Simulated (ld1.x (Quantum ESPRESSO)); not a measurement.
# An RRKJ potential for erbium, from input to tests, part 2 of 2

Task: generate the file, and judge it by its errors in other configurations, its logarithmic derivatives, its ghosts and its cutoff.

ld1.x (Quantum ESPRESSO) 7.5; PBE, scalar-relativistic. The steps go on from the part before.

## 3. Testing the new file in other configurations

File Er.test.in:

```
 &input
   title='Er', zed=68., rel=1, dft='PBE', iswitch=2,
   config='[Xe] 4f12 5d0 6s1.75 6p0'
 /
 &test
   file_pseudo='Er.UPF', nconf=8,
   configts(1)='4f12 5s2 5p6 5d0 6s1.75 6p0',
   configts(2)='4f12 5s2 5p6 5d0 6s2 6p0',
   configts(3)='4f12 5s2 5p6 5d0 6s1 6p0',
   configts(4)='4f12 5s2 5p6 5d0 6s0 6p0',
   configts(5)='4f12 5s2 5p6 5d0.5 6s1.5 6p0',
   configts(6)='4f13 5s2 5p6 5d0 6s0 6p0',
   configts(7)='4f10 5s2 5p6 5d0 6s0 6p0',
   configts(8)='4f12 5s2 5p6 5d1 6s1 6p0'
 /
```

On the command line:

```bash
$ ld1.x < Er.test.in > Er.test.out
```

Er.test.out, the pseudopotential blocks, each with the warnings that came before it:

```text
     ---------------------- Testing the pseudopotential ----------------------

     Er
     scalar relativistic calculation

     atomic number is 68.00   valence charge is 22.00
     dft =PBE   lsd =0 sic =0 latt =0  beta=0.20 tr2=1.0E-14
     mesh =1267 r(mesh) = 100.03222 xmin = -7.00 dx = 0.01250

     n l     nl             e AE (Ry)        e PS (Ry)    De AE-PS (Ry)
     4 3     4F   1(12.00)       -0.34243       -0.34242       -0.00001
     1 0     5S   1( 2.00)       -3.92476       -3.92481        0.00006
     2 1     5P   1( 6.00)       -2.05214       -2.05215        0.00001
     3 2     5D   1( 0.00)       -0.16378       -0.16378        0.00000
     2 0     6S   1( 1.75)       -0.37252       -0.37533        0.00281
     3 1     6P   1( 0.00)       -0.15741       -0.15768        0.00027

     eps = 4.1E-15  iter = 22

     Etot =  -26172.664065 Ry,  -13086.332032 Ha, -356097.235478 eV
     Etotps =  -375.722154 Ry,    -187.861077 Ha,   -5111.960329 eV

     Ekin =     462.854768 Ry,     231.427384 Ha,    6297.459937 eV
     Encl =    -727.695494 Ry,    -363.847747 Ha,   -9900.801585 eV
     Ehrt =     361.737144 Ry,     180.868572 Ha,    4921.684569 eV
     Ecxc =     -36.186335 Ry,     -18.093168 Ha,    -492.340173 eV
     Epseu=    -436.432236 Ry,    -218.216118 Ha,   -5937.963078 eV

     ---------------------- End of pseudopotential test ----------------------

     Warning: convergence not achieved
     Warning: n=1, l=0 expected 0 nodes, found 1
     Warning: n=2, l=0 expected 1 nodes, found 0
     Warning: n=2, l=1 expected 0 nodes, found 1
     ---------------------- Testing the pseudopotential ----------------------

     Er
     [...]
     n l     nl             e AE (Ry)        e PS (Ry)    De AE-PS (Ry)
     4 3     4F   1(12.00)       -0.23043       -0.00000       -0.23043  !
     1 0     5S   1( 2.00)       -3.81161       -0.00000       -3.81161  !
     2 1     5P   1( 6.00)       -1.93906       -0.00002       -1.93905  !
     3 2     5D   1( 0.00)       -0.06717       -0.06717        0.00000
     2 0     6S   1( 2.00)       -0.28155       -0.00001       -0.28154  !
     3 1     6P   1( 0.00)       -0.08328       -0.08328        0.00000

     eps = 1.5E-01  iter =201

     Etot =  -26172.745710 Ry,  -13086.372855 Ha, -356098.346315 eV
     Etotps =    -5.211238 Ry,      -2.605619 Ha,     -70.902510 eV
     dEtot_ae =      -0.081645 Ry
     dEtot_ps =     370.510916 Ry,   Delta E=    -370.592561 Ry

     [...]
     ---------------------- End of pseudopotential test ----------------------

     ---------------------- Testing the pseudopotential ----------------------

     Er
     [...]
     n l     nl             e AE (Ry)        e PS (Ry)    De AE-PS (Ry)
     4 3     4F   1(12.00)       -0.71428       -0.71561        0.00133
     1 0     5S   1( 2.00)       -4.30073       -4.30259        0.00186
     2 1     5P   1( 6.00)       -2.42710       -2.42890        0.00181
     3 2     5D   1( 0.00)       -0.48993       -0.49079        0.00086
     2 0     6S   1( 1.00)       -0.66574       -0.67011        0.00437
     3 1     6P   1( 0.00)       -0.40271       -0.40374        0.00103

     eps = 7.2E-15  iter = 23

     Etot =  -26172.276656 Ry,  -13086.138328 Ha, -356091.964506 eV
     Etotps =  -375.331907 Ry,    -187.665954 Ha,   -5106.650749 eV
     dEtot_ae =       0.387409 Ry
     dEtot_ps =       0.390247 Ry,   Delta E=      -0.002838 Ry

     [...]
     ---------------------- End of pseudopotential test ----------------------

     ---------------------- Testing the pseudopotential ----------------------

     Er
     [...]
     n l     nl             e AE (Ry)        e PS (Ry)    De AE-PS (Ry)
     4 3     4F   1(12.00)       -1.28158       -1.28562        0.00403
     1 0     5S   1( 2.00)       -4.87461       -4.87969        0.00508  !
     2 1     5P   1( 6.00)       -2.99670       -3.00163        0.00494
     3 2     5D   1( 0.00)       -0.99065       -0.99197        0.00133
     2 0     6S   1( 0.00)       -1.09388       -1.10123        0.00735  !
     3 1     6P   1( 0.00)       -0.75666       -0.75949        0.00283

     eps = 3.0E-15  iter = 20

     Etot =  -26171.398004 Ry,  -13085.699002 Ha, -356080.009848 eV
     Etotps =  -374.447177 Ry,    -187.223589 Ha,   -5094.613382 eV
     dEtot_ae =       1.266060 Ry
     dEtot_ps =       1.274977 Ry,   Delta E=      -0.008917 Ry

     [...]
     ---------------------- End of pseudopotential test ----------------------

     BEWARE! Errors in PS-KS equations
     ---------------------- Testing the pseudopotential ----------------------

     Er
     [...]
     n l     nl             e AE (Ry)        e PS (Ry)    De AE-PS (Ry)
     4 3     4F   1(12.00)       -0.20850       -0.00318       -0.20532  !
     1 0     5S   1( 2.00)       -3.78669       -4.33410        0.54741  !
     2 1     5P   1( 6.00)       -1.91647       -2.55190        0.63543  !
     3 2     5D   1( 0.50)       -0.05991       -0.05340       -0.00651  !
     2 0     6S   1( 1.50)       -0.27684       -0.01235       -0.26449  !
     3 1     6P   1( 0.00)       -0.08448       -0.08448        0.00000

     eps = 3.0E-15  iter = 49

     Etot =  -26172.637897 Ry,  -13086.318949 Ha, -356096.879448 eV
     Etotps =   -24.062984 Ry,     -12.031492 Ha,    -327.393571 eV
     dEtot_ae =       0.026168 Ry
     dEtot_ps =     351.659171 Ry,   Delta E=    -351.633003 Ry

     [...]
     ---------------------- End of pseudopotential test ----------------------

     BEWARE! Errors in PS-KS equations
     ---------------------- Testing the pseudopotential ----------------------

     Er
     [...]
     n l     nl             e AE (Ry)        e PS (Ry)    De AE-PS (Ry)
     4 3     4F   1(13.00)       -0.27111       -0.02440       -0.24671  !
     1 0     5S   1( 2.00)       -3.94178       -1.52633       -2.41544  !
     2 1     5P   1( 6.00)       -2.11614       -0.82135       -1.29478  !
     3 2     5D   1( 0.00)       -0.33814       -0.33814        0.00000
     2 0     6S   1( 0.00)       -0.56361       -0.56361        0.00000
     3 1     6P   1( 0.00)       -0.33389       -0.33389        0.00000

     eps = 3.0E-17  iter = 21

     Etot =  -26172.138750 Ry,  -13086.069375 Ha, -356090.088208 eV
     Etotps =    -8.297981 Ry,      -4.148990 Ha,    -112.899783 eV
     dEtot_ae =       0.525315 Ry
     dEtot_ps =     367.424173 Ry,   Delta E=    -366.898859 Ry

     [...]
     ---------------------- End of pseudopotential test ----------------------

     ---------------------- Testing the pseudopotential ----------------------

     Er
     [...]
     n l     nl             e AE (Ry)        e PS (Ry)    De AE-PS (Ry)
     4 3     4F   1(10.00)       -4.13062       -4.20170        0.07108  !
     1 0     5S   1( 2.00)       -7.30018       -7.30559        0.00541  !
     2 1     5P   1( 6.00)       -5.25451       -5.25020       -0.00431
     3 2     5D   1( 0.00)       -2.80552       -2.71861       -0.08691  !
     2 0     6S   1( 0.00)       -2.46797       -2.49119        0.02322  !
     3 1     6P   1( 0.00)       -1.93999       -1.94735        0.00736  !

     eps = 8.4E-15  iter = 18

     Etot =  -26166.115504 Ry,  -13083.057752 Ha, -356008.137769 eV
     Etotps =  -369.105777 Ry,    -184.552889 Ha,   -5021.939933 eV
     dEtot_ae =       6.548561 Ry
     dEtot_ps =       6.616377 Ry,   Delta E=      -0.067816 Ry

     [...]
     ---------------------- End of pseudopotential test ----------------------

     Warning: convergence not achieved
     ---------------------- Testing the pseudopotential ----------------------

     Er
     [...]
     n l     nl             e AE (Ry)        e PS (Ry)    De AE-PS (Ry)
     4 3     4F   1(12.00)       -0.19619       -0.00000       -0.19619  !
     1 0     5S   1( 2.00)       -3.77184       -0.00000       -3.77184  !
     2 1     5P   1( 6.00)       -1.90356       -0.00000       -1.90356  !
     3 2     5D   1( 1.00)       -0.05848       -0.00159       -0.05690  !
     2 0     6S   1( 1.00)       -0.27661       -0.00055       -0.27606  !
     3 1     6P   1( 0.00)       -0.08826       -0.08826        0.00000

     eps = 2.2E+00  iter =201

     Etot =  -26172.529179 Ry,  -13086.264589 Ha, -356095.400256 eV
     Etotps =    -6.695094 Ry,      -3.347547 Ha,     -91.091394 eV
     dEtot_ae =       0.134886 Ry
     dEtot_ps =     369.027060 Ry,   Delta E=    -368.892174 Ry

     [...]
     ---------------------- End of pseudopotential test ----------------------
```

4 tests gave no usable energy difference (4f12 5s2 5p6 5d0 6s2 6p0; 4f12 5s2 5p6 5d0.5 6s1.5 6p0; 4f13 5s2 5p6 5d0 6s0 6p0; 4f12 5s2 5p6 5d1 6s1 6p0).

Energies count from the reference configuration 4f12 5s2 5p6 5d0 6s1.75 6p0; the error is all-electron less pseudo.

```tsv
valence configuration	charge	ΔE all-electron (eV)	error AE − PS (meV)
4f12 5s2 5p6 5d0 6s1 6p0	+1	5.271	-39
4f12 5s2 5p6 5d0 6s0 6p0	+2	17.226	-121
4f10 5s2 5p6 5d0 6s0 6p0	+4	89.098	-923
```

## 4. Does it scatter like the atom?

Taken from the files of the generation run. The phase is arctan(r·u′/u) with u = r·R, unwrapped, with energies in Ry. A pole is an energy at which the radial function vanishes at the test radius. The pseudo phase is shifted by a multiple of π to meet the all-electron one at the reference energy. Levels narrower than the energy grid can be missing from the poles. The last column is the largest difference on the grid between −1 and +1 Ry.

```tsv
channel	radius (bohr)	reference (Ry)	poles AE	poles PS	window around the reference with phases within 0.05 rad (Ry)	largest difference near zero (rad)
s	3.71	-3.92	-3.93, 0.58, 4.97	-3.93, 0.56, 4.82	below 2.0	0.022
p	3.71	-2.05	-2.03, 1.45	-2.03, 1.44	below 3.2	0.008
d	3.71	-0.16	0.16, 3.11	0.17, 3.66	below 0.9	0.026
f	3.71	-0.34	-0.33, 2.14	-0.33, 2.17	below 3.2	0.010
```

Phases (rad) along the scan:

| E (Ry) | d AE | d PS | s AE | s PS |
| --- | --- | --- | --- | --- |
| -6.00 | 1.460 | 1.460 | 1.454 | 1.454 |
| -5.48 | 1.454 | 1.454 | 1.448 | 1.448 |
| -4.96 | 1.448 | 1.448 | 1.441 | 1.441 |
| -4.44 | 1.441 | 1.441 | 1.432 | 1.432 |
| -3.92 | 1.432 | 1.432 | -1.636 | -1.637 |
| -3.40 | 1.421 | 1.421 | -1.732 | -1.732 |
| -2.88 | 1.408 | 1.408 | -1.751 | -1.751 |
| -2.36 | 1.389 | 1.389 | -1.777 | -1.778 |
| -1.84 | 1.363 | 1.363 | -1.820 | -1.820 |
| -1.32 | 1.318 | 1.318 | -1.904 | -1.904 |
| -0.80 | 1.216 | 1.217 | -2.172 | -2.175 |
| -0.28 | 0.371 | 0.373 | -3.936 | -3.958 |
| 0.24 | -1.626 | -1.621 | -4.602 | -4.608 |
| 0.76 | -1.895 | -1.869 | -4.752 | -4.758 |
| 1.28 | -2.769 | -2.466 | -4.854 | -4.862 |
| 1.80 | -4.326 | -4.146 | -5.003 | -5.026 |
| 2.32 | -4.582 | -4.513 | -5.572 | -5.743 |
| 2.84 | -4.678 | -4.627 | -7.308 | -7.391 |
| 3.36 | -4.740 | -4.687 | -7.652 | -7.675 |
| 3.88 | -4.799 | -4.729 | -7.757 | -7.770 |
| 4.40 | -4.884 | -4.766 | -7.812 | -7.822 |
| 4.92 | -5.104 | -4.806 | -7.851 | -7.861 |

## 5. Plane-wave convergence, by spherical Bessel functions

This step uses the generator's waves and projectors in a separate script. Basis: spherical Bessel functions vanishing at 20 bohr, q² up to the cutoff; potential fixed at the reference.

All-electron valence levels (Ry): 5p -2.0521, 6p -0.1574, 5d -0.1638, 4f -0.3424, 5s -3.9248, 6s -0.3725. The lowest levels of each channel (Ry) by cutoff; the last column sums, over occupied levels, occupation times the distance from the level at 400 Ry. A positive value at high cutoff is not a bound level.

| cutoff (Ry) | p #1 | p #2 | d #1 | f #1 | s #1 | s #2 | Σ f·Δε (mRy) |
| --- | --- | --- | --- | --- | --- | --- | --- |
| 8 | -1.8430 | -0.1428 | -0.1429 | 0.0582 | -3.0988 | -0.2987 | 7848.8 |
| 25 | -1.9918 | -0.1536 | -0.1638 | 0.0582 | -3.8314 | -0.3645 | 5375.1 |
| 50 | -2.0518 | -0.1576 | -0.1638 | 0.0582 | -3.8911 | -0.3722 | 4882.2 |
| 100 | -2.0522 | -0.1577 | -0.1638 | 0.0582 | -3.9224 | -0.3751 | 4812.4 |
| 180 | -2.0522 | -0.1577 | -0.1638 | 0.0423 | -3.9247 | -0.3753 | 4616.9 |
| 400 | -2.0522 | -0.1577 | -0.1638 | -0.3424 | -3.9248 | -0.3753 | 0.0 |

The sum stays within 10 mRy only somewhere over 300 Ry and within 1 mRy only somewhere over 300 Ry. The sum leaves out empty levels, which can need more. Ghost test: no level below the all-electron spectrum of its channel (p, d, f, s tested).

## 6. Outcome

What follows sums up all 2 parts.

```
                                                quantity                                                      value
               cutoffs for 10 and 1 mRy, occupied levels                                over 300 Ry and over 300 Ry
                                            bound ghosts                                                 none found
                       largest miss of a reference level                                                38 meV (6s)
                            largest test error (AE − PS)  -923 meV, for 4f10 5s2 5p6 5d0 6s0 6p0 (4 tests unsolved)
largest phase difference near zero energy, channels read                                                  0.026 rad
```

In words: Already in the reference configuration the 6s level is off by 38 meV; it has no partial wave or projector of its own. The worst unpolarised test, 4f10 5s2 5p6 5d0 6s0 6p0, is off by 923 meV on 89.1 eV; by total energies transferability rates as poor. That test lies far up in energy; among those under 40 eV, nearer to bonding, the largest error is 121 meV. Of the tests 4 gave no usable energy difference, which is a warning in itself. It counts as very hard, with over 300 Ry needed at the looser tolerance. The slowest occupied level is 4f: taken alone it needs over 300 Ry to come within 1 mRy, against 140 Ry for 5s. The Bessel-basis test finds no level below the valence levels. These are tests on the free atom; a crystal test is still owed.

The calculation behind this took 5.8 s of wall time on one thread of Arm Neoverse V2. The machine was shared with other jobs.
